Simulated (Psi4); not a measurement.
**GaH3Cl− ([GaClH3]-): B3LYP/pcseg-1 (sweep point 6)**

What is the vertical ionisation energy of GaH3Cl− ([GaClH3]-) at B3LYP/pcseg-1 (sweep point 6)? 

The calculation is run with Psi4 1.11.

## 1. The system as given

GaH3Cl− has 5 atoms, charge -1, and is taken as a singlet. SMILES: `[H][Ga-]([H])([H])[Cl]`. Geometry: a GFN2-xTB relaxation, a rough one for these elements and not checked as a minimum.

Bond lengths: Ga1–Cl2 2.091 Å, Ga1–H3 1.572 Å, Ga1–H4 1.573 Å, Ga1–H5 1.572 Å. Angles: Cl2–Ga1–H3 109.8°, Cl2–Ga1–H4 109.1°, Cl2–Ga1–H5 109.3°, H3–Ga1–H4 109.5°, H3–Ga1–H5 109.7°, H4–Ga1–H5 109.4°.

## 2. The energy at B3LYP/pcseg-1 (sweep point 6)

clgah3.dat reads:

```
memory 1600 MB

molecule molecule1 {
  -1 1
  Ga     0.00519675    -0.00175745    -0.19768425
  Cl     0.01424853    -0.03369382     3.75303388
  H      2.79834424     0.02254443    -1.21072863
  H     -1.41455449     2.43217201    -1.14732832
  H     -1.40321613    -2.41926518    -1.19729268
  units au
  symmetry c1
}

set {
  basis pcseg-1
  puream true
  scf_type pk
  dft_radial_points 99
  dft_spherical_points 590
}

result = energy("b3lyp")
```

Launch:

```bash
$ psi4 -i clgah3.dat -o clgah3.out -n 1
```

clgah3.out:

```text
[...]
  Running in c1 symmetry.
[...]
  Nuclear repulsion =  174.280749125555189
[...]
  Multiplicity = 1
[...]
  Nalpha       = 26
  Nbeta        = 26
[...]
    Number of basis functions: 60
[...]
   @RKS iter   1: -2385.75502436996203   -2.62578e+00   1.95431e-02 ADIIS/DIIS
[...]
   @RKS iter   8: -2386.78472487099725   -3.21175e-07   7.04617e-07 DIIS
[...]
    Orbital Energies [Eh]
    ---------------------
    Doubly Occupied:
       1A   -372.214440     2A   -101.280930     3A    -45.623959
       4A    -40.401701     5A    -40.401039     6A    -40.401030
       7A     -9.224234     8A     -6.988844     9A     -6.984504
      10A     -6.984498    11A     -5.259171    12A     -3.564648
      13A     -3.560478    14A     -3.560471    15A     -0.644976
      16A     -0.619926    17A     -0.619894    18A     -0.614347
      19A     -0.614308    20A     -0.579346    21A     -0.263456
      22A     -0.143898    23A     -0.140272    24A     -0.140176
      25A     -0.074345    26A     -0.073741
[...]
  @RKS Final Energy: -2386.78472487099725
   => Energetics <=
    Nuclear Repulsion Energy =            174.2807491255551895
    One-Electron Energy =               -3680.7187544709418034
    Two-Electron Energy =                1203.9736605018122191
    DFT Exchange-Correlation Energy =     -84.3203800274227859
    Empirical Dispersion Energy =           0.0000000000000000
    VV10 Nonlocal Energy =                  0.0000000000000000
    Total Energy =                      -2386.7847248709972519
[...]
 Multipole Moments:
 ------------------------------------------------------------------------------------
     Multipole            Electronic (a.u.)      Nuclear  (a.u.)        Total (a.u.)
 ------------------------------------------------------------------------------------
 L = 1.  Multiply by 2.5417464519 to convert [e a0] to [Debye]
 Dipole X            :          0.0254551           -0.0152881            0.0101670
 Dipole Y            :         -0.0194641            0.0109330           -0.0085311
 Dipole Z            :          0.5805632           -0.2747621            0.3058011
 Magnitude           :                                                    0.3060889
[...]
```

Wall time 4.5 s (1 thread of Intel Xeon 6975P-C (Granite Rapids), shared host); peak memory 0.66 GiB.

## 3. Doublet neutral GaH3Cl

clgah3.in reads:

```
memory 1600 mb

molecule molecule1 {
  0 2
  Ga     0.00519675    -0.00175745    -0.19768425
  Cl     0.01424853    -0.03369382     3.75303388
  H      2.79834424     0.02254443    -1.21072863
  H     -1.41455449     2.43217201    -1.14732832
  H     -1.40321613    -2.41926518    -1.19729268
  units au
  symmetry c1
}

set basis pcseg-1
set reference uks
set puream true
set scf_type pk
set dft_radial_points 99
set dft_spherical_points 590
set maxiter 150

E, wfn = energy('b3lyp', return_wfn=True)
```

Launch:

```bash
$ psi4 -i clgah3.in -o clgah3.out -n 1
```

clgah3.out:

```text
[...]
  Running in c1 symmetry.
[...]
  Nuclear repulsion =  174.280749125555189
[...]
  Multiplicity = 2
[...]
  Nalpha       = 26
  Nbeta        = 25
[...]
    Number of basis functions: 60
[...]
   @UKS iter   1: -2385.59200598763618   -2.46276e+00   1.98215e-02 DIIS/ADIIS
[...]
   @UKS iter  17: -2386.62317206794523   -1.21577e-08   4.57166e-07 DIIS
[...]
   @S^2 Observed:                7.580231190E-01
[...]
    Orbital Energies [Eh]
    ---------------------
    Alpha Occupied:
       1A   -372.465790     2A   -101.523795     3A    -45.876110
       4A    -40.654471     5A    -40.653166     6A    -40.652412
       7A     -9.466293     8A     -7.231986     9A     -7.229290
      10A     -7.224316    11A     -5.510681    12A     -3.816393
      13A     -3.813954    14A     -3.809752    15A     -0.891301
      16A     -0.874997    17A     -0.869471    18A     -0.866486
      19A     -0.865282    20A     -0.821338    21A     -0.516723
      22A     -0.399435    23A     -0.376958    24A     -0.366379
      25A     -0.339530    26A     -0.306007
    Alpha Virtual:
[...]
  @UKS Final Energy: -2386.62317206794523
   => Energetics <=
    Nuclear Repulsion Energy =            174.2807491255551895
    One-Electron Energy =               -3668.1713199031078148
    Two-Electron Energy =                1191.3431070278297739
    DFT Exchange-Correlation Energy =     -84.0757083182224818
    Empirical Dispersion Energy =           0.0000000000000000
    VV10 Nonlocal Energy =                  0.0000000000000000
    Total Energy =                      -2386.6231720679452337
[...]
 Multipole Moments:
 ------------------------------------------------------------------------------------
     Multipole            Electronic (a.u.)      Nuclear  (a.u.)        Total (a.u.)
 ------------------------------------------------------------------------------------
 L = 1.  Multiply by 2.5417464519 to convert [e a0] to [Debye]
 Dipole X            :         -0.2014169           -0.0152881           -0.2167051
 Dipole Y            :          0.3102784            0.0109330            0.3212114
 Dipole Z            :         -0.0676760           -0.2747621           -0.3424381
 Magnitude           :                                                    0.5171090
[...]
```

It took 11 s on 1 thread of Intel Xeon 6975P-C (Granite Rapids), shared host; peak memory 0.66 GiB.

## 4. Summary of results

Level: B3LYP/pcseg-1 (sweep point 6).

| quantity | value |
| --- | --- |
| singlet GaH3Cl−: total energy | -2386.78472 Eh |
| singlet GaH3Cl−: HOMO energy | -2.01 eV |
| singlet GaH3Cl−: LUMO energy | 5.64 eV |
| singlet GaH3Cl−: HOMO–LUMO gap (to an unbound level, set by the basis) | 7.64 eV |
| doublet neutral GaH3Cl: total energy | -2386.62317 Eh |
| doublet neutral GaH3Cl: dipole moment | 1.31 D |
| doublet neutral GaH3Cl: HOMO energy (highest over α and β) | -7.85 eV |
| doublet neutral GaH3Cl: LUMO energy (lowest over α and β) | -6.77 eV |
| doublet neutral GaH3Cl: ⟨S²⟩ | 0.758 |
| vertical detachment energy (to the doublet neutral) | 4.396 eV |

In words: Removing an electron at fixed nuclei costs 4.40 eV (424 kJ/mol). The negative HOMO energy of the first species, 2.01 eV, lies 2.39 eV below that difference.
